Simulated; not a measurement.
# MoS2 (fluorite type): Wannier functions and tight-binding models, part 3 of 4

Aim: build maximally localised Wannier functions for MoS2 (fluorite type) from several sets of trial orbitals, and check spreads and centres, and how well the models interpolate the bands. The runs, in order: PBE, anion s p, 6×6×6; PBE, anion s p, 4×4×4; PBE, anion s p, 8×8×8; PBE, anion p, 6×6×6; PBE, metal d and anion p, 6×6×6; PBE, metal d and anion p, disentangled, 6×6×6; PBE, metal d, 6×6×6; r2SCAN, anion s p, 6×6×6; r2SCAN, anion p, 6×6×6 (level, trial orbitals, Wannier mesh).

Plane waves, PAW; no spin polarisation. The steps go on from the part before.

## Step 7: PBE, metal d and anion p, disentangled, 6×6×6

Input file input.yaml:

```yaml
crystal:
  lattice:
    - [0.0, 2.9323968606, 2.9323968606]
    - [2.9323968606, 0.0, 2.9323968606]
    - [2.9323968606, 2.9323968606, 0.0]
  atoms:
    - { symbol: Mo, position: [0.0, 0.0, 0.0] }
    - { symbol: S, position: [0.25, 0.25, 0.25] }
    - { symbol: S, position: [0.75, 0.75, 0.75] }
kpoints:
  mp_grid: { grid: [6, 6, 6] }
  band_path:
    path:
      - [[0.0, 0.0, 0.0], [0.5, -1.629012547705e-36, 0.5], [0.625, 0.25, 0.625]]
      - [[0.375, 0.375, 0.75], [0.0, 0.0, 0.0], [0.5, 0.5, 0.5], [0.5, 0.25, 0.75], [0.5, -1.629012547705e-36, 0.5]]
    npoints: 10
hamiltonian:
  xc: pbe
scf:
  occupations: { method: fermi_dirac, width: 0.02 }
  n_extra_bands: 11
output:
  forces: false
  stress: false
  eigenvalues: true
  wannier:
    kmesh: [6, 6, 6]
    projections: [{ species: Mo, l: d, shell: 4 }, { species: S, l: p, shell: 3 }]
    minimise: true
    write_hr: true
    conv_tol: 1.0e-08
    max_iter: 3000
    disentanglement: { window: [2.27, 21.27], frozen_window: [6.27, 13.27] }
```

Launch:

```bash
$ dft run input.yaml --threads 4 --pin off --max-ram 3686MiB --backend cpu --events-out ev --progress --plain --runs-dir out
```

Standard output:

```text
Warning: RAYON_NUM_THREADS=4 ignored (pool sized by the plan → 4); use --threads N
scf.n_extra_bands = 11 over 13 filled bands (N_el = 26.0): the run solves 24 bands
Engine: dft, aarch64-unknown-linux-gnu
Pseudopotentials: kind: paw
Pseudopotential: Mo, paw, valence charge 14, recommended cutoff 420 eV (normal), Mo.paw
Pseudopotential: S, paw, valence charge 6, recommended cutoff 420 eV (normal), S.paw
Functional definition: PBE
  parameter kappa = 0.804
  parameter beta = 0.06672455060314922
  exchange = pbe_x(kappa = kappa, mu = beta*pi^2/3)
  correlation = pbe_c(beta = beta)
Crystal: 3 atoms, lattice volume = 50.431 Å³
Basis set: ecut = 420 eV, 965 PW (Γ)
Bands: 24, of which v1, the nominal top of the filled ones, is band 13 counted from 1 (12 counted from 0)
Symmetry: 48 space group operations
Space group: Fm-3m (ITA 225), of the structure as read, at distance tolerance 3.7e-5 Å
k-points: 16 of 216
Non-local potential: Mo, projectors of the file, l = 0: 3, l = 1: 2, l = 2: 2, l = 3: 1
Non-local potential: S, projectors of the file, l = 0: 2, l = 1: 2, l = 2: 2
PAW form: soft (Blöchl's): semilocal exchange-correlation on the pseudo side does not see the compensation charge
PAW one-centre angular grid: Mo, 590 points (default); XC on 64 Gauss nodes
PAW one-centre angular grid: S, 110 points (default); XC on 64 Gauss nodes
Initial density: superposition of atomic densities (neutral atoms: chi_scale 0, normalization atom), corrected by the library's trained network
Initial wavefunctions: pseudopotential atomic-orbital guess
Functional: x = pbe(κ = 0.804, μ = 0.2195149727645171), c = pbe(β = 0.06672455060314922)
SCF iter   1: F=—  HF=-6760.575045 eV  |F-HF|=—  |Δ(HF+E_count)|=         —  Δρ=6.51e-3  dr2=1.21e-2  ethr=1.77e-3  ⟨swp⟩=6.1  Hψ=2049  notcnv=0  defer=15
preconditioner: auto → LDOS  [metal: Δε(μ)=0.020 eV  Ē_g=12.451 eV  σ=0.020 eV  W_gap=0.25  n_scr=14 (ndim 8)  ℏωp=22.2 eV  f_vac=0.026  D(μ)=7.53/eV (n_scr^D=112)  β→1.0]
SCF iter   2: F=—  HF=-6760.578306 eV  |F-HF|=—  |Δ(HF+E_count)|=   3.26e-3  Δρ=1.48e-3  dr2=1.30e-3  ethr=4.67e-5  ⟨swp⟩=2.8  Hψ=733  notcnv=0  defer=67
SCF iter   3: F=—  HF=-6760.578686 eV  |F-HF|=—  |Δ(HF+E_count)|=   3.80e-4  Δρ=6.69e-4  dr2=1.74e-4  ethr=5.01e-6  ⟨swp⟩=2.2  Hψ=529  notcnv=0  defer=67
SCF iter   4: F=—  HF=-6760.578698 eV  |F-HF|=—  |Δ(HF+E_count)|=   1.21e-5  Δρ=3.01e-4  dr2=8.07e-5  ethr=6.68e-7  ⟨swp⟩=2.7  Hψ=516  notcnv=0  defer=67
SCF iter   5: F=—  HF=-6760.578687 eV  |F-HF|=—  |Δ(HF+E_count)|=   1.15e-5  Δρ=8.20e-5  dr2=3.66e-6  ethr=3.10e-7  ⟨swp⟩=1.7  Hψ=407  notcnv=0  defer=67
SCF iter   6: F=—  HF=-6760.578688 eV  |F-HF|=—  |Δ(HF+E_count)|=   1.03e-6  Δρ=3.71e-5  dr2=1.25e-6  ethr=1.41e-8  ⟨swp⟩=2.2  Hψ=441  notcnv=0  defer=67
SCF iter   7: F=-6760.578687 eV  HF=-6760.578687 eV  |F-HF|=1.70e-8  |Δ(HF+E_count)|=   1.32e-7  Δρ=4.64e-6  dr2=5.44e-9  ethr=3.85e-10  ⟨swp⟩=6.2  Hψ=1392  notcnv=0
SCF 1 converged in 7 iterations: F = -6760.578687 eV  dr2 = 5.44e-9
NSCF: frozen V_eff on 62 k-points
NSCF: frozen V_eff on 19 k-points
the Wannier pass solved 19 of the 216 points of its mesh, and has the states at the others by symmetry: states obtained by the crystal's operations at points that were solved too leave a residual of 3.42e-13 eV (read by the count's bands and the next), within 4.17e-6 eV
NSCF: frozen V_eff on 19 k-points
the Wannier pass solved 19 of the 216 points of its mesh, and has the states at the others by symmetry: states obtained by the crystal's operations at points that were solved too leave a residual of 3.79e-13 eV (read by the count's bands and the next), within 4.17e-6 eV
SCF converged after 7 iterations
Free energy (F): -6760.578687 eV
Harris-Foulkes:  -6760.578687 eV  (|F-HF|=1.70e-8)
Internal energy: -6760.569590 eV  (E = F + TS)
E sigma→0 (E₀):  -6760.574139 eV
Entropy (-TS):   -0.009097 eV (-3.032 meV/atom)
Fermi energy:    11.978745 eV
--- Per-component energies (eV) ---
  E_band       = -120.136942
  E_kinetic    = 655.813874
  E_local      = -1385.065343  (includes V_loc(G=0)·N_el)
  E_nonlocal   = 200.660438
  E_hartree    = 483.149629
  E_xc         = -377.747331
  E_vxc        = -404.101215  (∫ρ·V_xc dr)
  E_paw        = -4401.825812  (= ΣΔE_a)
  E_vpaw       = -153.742945  (= ΣTr[D̂ρ^β])
  E_aug_tail   = 0.000055  (compensation charges beyond the density's cutoff)
  E_ewald      = -1935.555101
  E_smearing   = -0.009097  (= −TS)
  E_closure    = 0.000000  (closes the sum)
  Σ components = -6760.578687   (vs F -6760.578687, Δ=0.00e0)
--- Band table (eV; the first three rows and the last of 16) ---
  k-point 0: bands = ["-49.1038", "-23.1867", "-23.1867", "-23.1867", "-3.3503", "1.2235", "5.9593", "5.9593", "5.9593", "11.0107", "11.0107", "11.5058", "11.5058", "11.5058", "16.1993", "16.1993", "16.1993", "17.0999", "17.0999", "17.0999", "18.4474", "21.8187", "21.8187", "24.6359"]
  k-point 1: bands = ["-49.1034", "-23.1966", "-23.1881", "-23.1881", "-3.0725", "0.6630", "6.1591", "6.1591", "6.8221", "10.0335", "10.0335", "10.6186", "12.2493", "12.2493", "14.4590", "15.5912", "15.5912", "18.2219", "18.2219", "18.6344", "19.5325", "22.0303", "22.0303", "26.0674"]
  k-point 2: bands = ["-49.1027", "-23.2161", "-23.1910", "-23.1910", "-2.3474", "-0.3222", "6.6130", "6.6130", "8.2790", "9.0783", "9.2730", "9.2730", "11.9647", "11.9647", "13.5069", "15.6986", "15.6986", "19.1978", "20.0977", "20.0977", "21.1288", "22.8046", "22.8046", "25.3866"]
  k-point 15: bands = ["-49.1018", "-23.2202", "-23.2069", "-23.2003", "-1.2700", "-0.9131", "5.0756", "6.1675", "7.6109", "8.9005", "9.5431", "11.8047", "12.2664", "12.6841", "13.7720", "14.4206", "15.8344", "18.2152", "20.0382", "20.2488", "21.9136", "22.8747", "23.7527", "25.7452"]
Wannier search: line search 1 of at most 3000: gauge-dependent spread (as the search counts it) 0.9267715 Å², largest recent change 2.2e-1 Å² and fall left 5.3e-5 Å² against conv_tol 1.0e-8 Å², 0 stops escaped
```

Run time: 6.3 s. Hardware: 4 threads of Arm Neoverse N1, shared host; peak memory 0.41 GiB.

wannier.win, as written (k points left out):

```
! dft wannier90 interface
! projections by site (counted from 0) and shell: 0 4D, 1 3P, 2 3P
! states of the run's bands (counted from 1): 1-22
num_bands = 22
num_wann  = 11
num_iter  = 2000
conv_tol = 1e-8
conv_window = 5
dis_win_min = 2.27
dis_win_max = 21.27
dis_froz_min = 6.27
dis_froz_max = 13.27
dis_num_iter = 10000
guiding_centres = true
write_hr = true

begin unit_cell_cart
Ang
  0.0  2.9323968606  2.9323968606
  2.9323968606  0.0  2.9323968606
  2.9323968606  2.9323968606  0.0
end unit_cell_cart

begin atoms_frac
Mo  0.0  0.0  0.0
S  0.25  0.25  0.25
S  0.75  0.75  0.75
end atoms_frac

mp_grid = 6 6 6
```

The windows are typed on the program's own energy scale, on which the last band filled by count tops at 12.42 eV (the bands overlap, so it is not filled everywhere).

The head of wannier.spreads.toml:

```toml
omega_i_ang2 = 16.643542402612532
omega_d_ang2 = 0.003275202173192316
omega_od_ang2 = 0.8936841507348464
omega_total_ang2 = 17.54050175552057
least_projectability = 0.46578183719342836
b_vectors_match_mmn = true
n_iter = 40
converged = true
rejected_fitted_steps = 0
dis_converged = true
dis_n_iter = 50
dis_n_moved = 0
dis_level_miss = 0.0007794987412503869
```

The functions (centres in Å, on-site energies from the highest level of the last filled band):

| n | x | y | z | spread (Å²) | on-site (eV) | nearest atoms | distance (Å) |
| --- | --- | --- | --- | --- | --- | --- | --- |
| 1 | 0.000 | 0.000 | 0.000 | 1.590 | -0.650 | Mo1 | 0.00 |
| 2 | 0.000 | 0.000 | 0.000 | 1.481 | 0.155 | Mo1 | 0.00 |
| 3 | 0.000 | 0.000 | 0.000 | 1.481 | 0.158 | Mo1 | 0.00 |
| 4 | 0.000 | 0.000 | 0.000 | 1.546 | -0.325 | Mo1 | 0.00 |
| 5 | 0.000 | 0.000 | 0.000 | 1.546 | -0.322 | Mo1 | 0.00 |
| 6 | 1.480 | 1.493 | 1.452 | 1.650 | -2.867 | S2 | 0.03 |
| 7 | 1.439 | 1.452 | 1.452 | 1.650 | -2.867 | S2 | 0.03 |
| 8 | 1.480 | 1.452 | 1.493 | 1.650 | -2.867 | S2 | 0.03 |
| 9 | 4.412 | 4.412 | 4.426 | 1.650 | -2.867 | S3 | 0.03 |
| 10 | 4.412 | 4.371 | 4.385 | 1.650 | -2.867 | S3 | 0.03 |
| 11 | 4.371 | 4.412 | 4.385 | 1.650 | -2.867 | S3 | 0.03 |

The largest hoppings ⟨m, 0|H|n, R⟩, one of each Hermitian pair (signs follow the phases of the functions):

| m | n | R | distance (Å) | t (eV) |
| --- | --- | --- | --- | --- |
| 9 | 2 | 1 1 1 | 2.51 | -1.714 |
| 6 | 3 | 0 0 1 | 2.51 | -1.632 |
| 2 | 7 | 0 0 0 | 2.51 | 1.630 |
| 9 | 3 | 1 1 0 | 2.54 | -1.162 |
| 11 | 4 | 1 0 1 | 2.51 | -1.123 |
| 10 | 4 | 0 1 1 | 2.51 | 1.122 |
| 8 | 5 | 0 1 0 | 2.51 | -1.049 |
| 8 | 4 | 0 1 0 | 2.51 | 1.047 |
| 11 | 3 | 1 1 0 | 2.54 | -0.913 |
| 11 | 5 | 1 0 1 | 2.51 | 0.912 |
| 10 | 3 | 1 1 0 | 2.54 | -0.912 |
| 10 | 5 | 0 1 1 | 2.51 | -0.910 |
| 7 | 5 | 1 0 0 | 2.54 | -0.904 |
| 6 | 4 | 1 0 0 | 2.54 | 0.904 |

Interpolated bands at the corners of the path, eV from the highest level of the last filled band (the lowest 3 left out):

| point | e4 | e5 | e6 | e7 | e8 | e9 | e10 | e11 |
| --- | --- | --- | --- | --- | --- | --- | --- | --- |
| Γ | -1.41 | -1.41 | -0.91 | -0.91 | -0.91 | 3.78 | 3.78 | 3.78 |
| X | -2.92 | -2.92 | -1.10 | -0.37 | 0.54 | 1.27 | 3.04 | 3.04 |
| U | -3.64 | -2.71 | -0.58 | -0.22 | -0.22 | 1.45 | 2.66 | 2.89 |
| K | -3.64 | -2.71 | -0.58 | -0.22 | -0.22 | 1.45 | 2.66 | 2.89 |
| Γ | -1.41 | -1.41 | -0.91 | -0.91 | -0.91 | 3.78 | 3.78 | 3.78 |
| L | -3.43 | -3.35 | -3.35 | -0.92 | -0.92 | 1.15 | 3.52 | 3.52 |
| W | -4.16 | -2.86 | -0.54 | 0.00 | 0.18 | 1.55 | 1.55 | 3.50 |
| X | -2.92 | -2.92 | -1.10 | -0.37 | 0.54 | 1.27 | 3.04 | 3.04 |

Along the path each interpolated band stays within 0.01, 0.01, 0.00, 0.00, 0.01, 0.00, 0.01, 0.01, 0.73, 0.54, 0.30 eV of the nearest computed level, from the lowest band up; bands outside the frozen window needn't match, and between the mesh's points a coarse mesh lets the others stray too.

## Step 8: PBE, metal d, 6×6×6

input.yaml: that of step 7 with these lines changed.

```diff
@@ -20,3 +20,3 @@
   occupations: { method: fermi_dirac, width: 0.02 }
-  n_extra_bands: 11
+  n_extra_bands: 6
 output:
@@ -27,3 +27,3 @@
     kmesh: [6, 6, 6]
-    projections: [{ species: Mo, l: d, shell: 4 }, { species: S, l: p, shell: 3 }]
+    projections: [{ species: Mo, l: d, shell: 4 }]
     minimise: true
@@ -32,2 +32 @@
     max_iter: 3000
-    disentanglement: { window: [2.27, 21.27], frozen_window: [6.27, 13.27] }
```

Launch:

```bash
$ dft run input.yaml --threads 4 --pin off --max-ram 3686MiB --backend cpu --events-out ev --progress --plain --runs-dir out
```

Standard output:

```text
Warning: RAYON_NUM_THREADS=4 ignored (pool sized by the plan → 4); use --threads N
scf.n_extra_bands = 6 over 13 filled bands (N_el = 26.0): the run solves 19 bands
[... 9 set-up lines as earlier in the session ...]
Crystal: 3 atoms, lattice volume = 50.431 Å³
Basis set: ecut = 420 eV, 965 PW (Γ)
Bands: 19, of which v1, the nominal top of the filled ones, is band 13 counted from 1 (12 counted from 0)
[... 2 set-up lines as earlier in the session ...]
k-points: 16 of 216
[... 8 set-up lines as earlier in the session ...]
SCF iter   1: F=—  HF=-6760.574791 eV  |F-HF|=—  |Δ(HF+E_count)|=         —  Δρ=6.53e-3  dr2=1.21e-2  ethr=1.77e-3  ⟨swp⟩=6.0  Hψ=1661  notcnv=0
preconditioner: auto → LDOS  [metal: Δε(μ)=0.020 eV  Ē_g=9.352 eV  σ=0.020 eV  W_gap=0.25  n_scr=14 (ndim 8)  ℏωp=22.2 eV  f_vac=0.026  D(μ)=7.53/eV (n_scr^D=112)  β→1.0]
SCF iter   2: F=—  HF=-6760.578276 eV  |F-HF|=—  |Δ(HF+E_count)|=   3.48e-3  Δρ=1.46e-3  dr2=1.23e-3  ethr=4.65e-5  ⟨swp⟩=2.5  Hψ=630  notcnv=0  defer=19
SCF iter   3: F=—  HF=-6760.578681 eV  |F-HF|=—  |Δ(HF+E_count)|=   4.06e-4  Δρ=6.30e-4  dr2=1.70e-4  ethr=4.73e-6  ⟨swp⟩=2.1  Hψ=462  notcnv=0  defer=19
SCF iter   4: F=—  HF=-6760.578701 eV  |F-HF|=—  |Δ(HF+E_count)|=   1.93e-5  Δρ=2.86e-4  dr2=7.38e-5  ethr=6.52e-7  ⟨swp⟩=2.6  Hψ=478  notcnv=0  defer=19
SCF iter   5: F=—  HF=-6760.578687 eV  |F-HF|=—  |Δ(HF+E_count)|=   1.41e-5  Δρ=8.03e-5  dr2=3.69e-6  ethr=2.84e-7  ⟨swp⟩=2.1  Hψ=427  notcnv=0  defer=19
SCF iter   6: F=—  HF=-6760.578688 eV  |F-HF|=—  |Δ(HF+E_count)|=   1.01e-6  Δρ=3.15e-5  dr2=8.91e-7  ethr=1.42e-8  ⟨swp⟩=2.3  Hψ=412  notcnv=0  defer=19
SCF iter   7: F=-6760.578687 eV  HF=-6760.578687 eV  |F-HF|=1.59e-8  |Δ(HF+E_count)|=   7.95e-8  Δρ=4.48e-6  dr2=4.85e-9  ethr=3.85e-10  ⟨swp⟩=5.4  Hψ=1026  notcnv=0
SCF 1 converged in 7 iterations: F = -6760.578687 eV  dr2 = 4.85e-9
NSCF: frozen V_eff on 62 k-points
NSCF: frozen V_eff on 19 k-points
the Wannier pass solved 19 of the 216 points of its mesh, and has the states at the others by symmetry: states obtained by the crystal's operations at points that were solved too leave a residual of 2.29e-13 eV (read by the count's bands and the next), within 4.17e-6 eV
NSCF: frozen V_eff on 19 k-points
the Wannier pass solved 19 of the 216 points of its mesh, and has the states at the others by symmetry: states obtained by the crystal's operations at points that were solved too leave a residual of 1.74e-13 eV (read by the count's bands and the next), within 4.17e-6 eV
SCF converged after 7 iterations
Free energy (F): -6760.578687 eV
Harris-Foulkes:  -6760.578687 eV  (|F-HF|=1.59e-8)
Internal energy: -6760.569590 eV  (E = F + TS)
E sigma→0 (E₀):  -6760.574139 eV
Entropy (-TS):   -0.009097 eV (-3.032 meV/atom)
Fermi energy:    11.978758 eV
--- Per-component energies (eV) ---
  E_band       = -120.136620
  E_kinetic    = 655.813629
  E_local      = -1385.064262  (includes V_loc(G=0)·N_el)
  E_nonlocal   = 200.660213
  E_hartree    = 483.148882
  E_xc         = -377.747322
  E_vxc        = -404.101204  (∫ρ·V_xc dr)
  E_paw        = -4401.825685  (= ΣΔE_a)
  E_vpaw       = -153.742834  (= ΣTr[D̂ρ^β])
  E_aug_tail   = 0.000055  (compensation charges beyond the density's cutoff)
  E_ewald      = -1935.555101
  E_smearing   = -0.009097  (= −TS)
  E_closure    = 0.000000  (closes the sum)
  Σ components = -6760.578687   (vs F -6760.578687, Δ=0.00e0)
--- Band table (eV; the first three rows and the last of 16) ---
  k-point 0: bands = ["-49.1037", "-23.1867", "-23.1867", "-23.1867", "-3.3503", "1.2235", "5.9593", "5.9593", "5.9593", "11.0107", "11.0107", "11.5058", "11.5058", "11.5058", "16.1993", "16.1993", "16.1993", "17.0999", "17.0999"]
  k-point 1: bands = ["-49.1034", "-23.1965", "-23.1881", "-23.1881", "-3.0725", "0.6630", "6.1591", "6.1591", "6.8221", "10.0335", "10.0335", "10.6186", "12.2493", "12.2493", "14.4590", "15.5912", "15.5912", "18.2219", "18.2219"]
  k-point 2: bands = ["-49.1026", "-23.2161", "-23.1910", "-23.1910", "-2.3474", "-0.3222", "6.6130", "6.6130", "8.2790", "9.0783", "9.2730", "9.2730", "11.9647", "11.9647", "13.5069", "15.6986", "15.6986", "19.1978", "20.0977"]
  k-point 15: bands = ["-49.1018", "-23.2202", "-23.2069", "-23.2003", "-1.2700", "-0.9131", "5.0756", "6.1675", "7.6109", "8.9005", "9.5431", "11.8048", "12.2664", "12.6841", "13.7720", "14.4206", "15.8344", "18.2152", "20.0382"]
Wannier search: line search 1 of at most 3000: gauge-dependent spread (as the search counts it) 0.4420180 Å², largest recent change 7.4e-2 Å² and fall left 8.2e-5 Å² against conv_tol 1.0e-8 Å², 0 stops escaped
```

Run time: 3.5 s. Hardware: 4 threads of Arm Neoverse N1, shared host; peak memory 0.37 GiB.

wannier.win names the bands that the functions span: combinations of 7-17 (counted from 1; 13 are filled by count, though the bands overlap). Combinations are drawn from entangled bands, so such a model needn't follow any one band.

The head of wannier.spreads.toml:

```toml
omega_i_ang2 = 18.29001461589356
omega_d_ang2 = 0.0000000000000000007310706845249079
omega_od_ang2 = 0.4196810194204089
omega_total_ang2 = 18.70969563531397
least_projectability = 0.4748008138194455
b_vectors_match_mmn = true
n_iter = 34
converged = true
rejected_fitted_steps = 1
```

The functions (centres in Å, on-site energies from the highest level of the last filled band):

| n | x | y | z | spread (Å²) | on-site (eV) | nearest atoms | distance (Å) |
| --- | --- | --- | --- | --- | --- | --- | --- |
| 1 | 0.000 | 0.000 | 0.000 | 2.928 | -1.238 | Mo1 | 0.00 |
| 2 | 0.000 | 0.000 | 0.000 | 4.284 | -2.076 | Mo1 | 0.00 |
| 3 | 0.000 | 0.000 | 0.000 | 4.284 | -2.076 | Mo1 | 0.00 |
| 4 | 0.000 | 0.000 | 0.000 | 2.928 | -1.238 | Mo1 | 0.00 |
| 5 | 0.000 | 0.000 | 0.000 | 4.284 | -2.076 | Mo1 | 0.00 |

The largest hoppings ⟨m, 0|H|n, R⟩, one of each Hermitian pair (signs follow the phases of the functions):

| m | n | R | distance (Å) | t (eV) |
| --- | --- | --- | --- | --- |
| 5 | 5 | 0 0 1 | 4.15 | -0.840 |
| 3 | 3 | 0 1 0 | 4.15 | -0.840 |
| 2 | 2 | 1 0 0 | 4.15 | -0.840 |
| 3 | 2 | 1 -1 0 | 4.15 | 0.511 |
| 2 | 3 | 1 -1 0 | 4.15 | 0.511 |
| 2 | 5 | 1 0 -1 | 4.15 | -0.511 |
| 5 | 2 | 1 0 -1 | 4.15 | -0.511 |
| 3 | 5 | 0 1 -1 | 4.15 | -0.511 |
| 5 | 3 | 0 1 -1 | 4.15 | -0.511 |
| 2 | 2 | 1 0 -1 | 4.15 | -0.443 |
| 3 | 3 | 1 -1 0 | 4.15 | -0.443 |
| 5 | 5 | 0 1 -1 | 4.15 | -0.443 |
| 2 | 2 | 1 -1 0 | 4.15 | -0.443 |
| 3 | 3 | 0 1 -1 | 4.15 | -0.443 |

Interpolated bands at the corners of the path, eV from the highest level of the last filled band:

| point | e1 | e2 | e3 | e4 | e5 |
| --- | --- | --- | --- | --- | --- |
| Γ | -5.43 | -5.43 | -5.43 | -1.41 | -1.41 |
| X | -3.03 | -2.66 | -2.66 | -0.37 | 1.27 |
| U | -2.81 | -1.70 | -1.25 | -0.13 | 1.30 |
| K | -2.81 | -1.70 | -1.25 | -0.13 | 1.30 |
| Γ | -5.43 | -5.43 | -5.43 | -1.41 | -1.41 |
| L | -4.74 | -4.74 | -0.92 | -0.92 | 1.15 |
| W | -2.74 | -0.59 | -0.39 | 0.17 | 0.17 |
| X | -3.03 | -2.66 | -2.66 | -0.37 | 1.27 |

Along the path each interpolated band stays within 1.03, 1.03, 1.07, 0.93, 1.36 eV of the nearest computed level, from the lowest band up.

Misses of an eV or more mean that the model does not follow those bands.

[end of part 3 of 4]
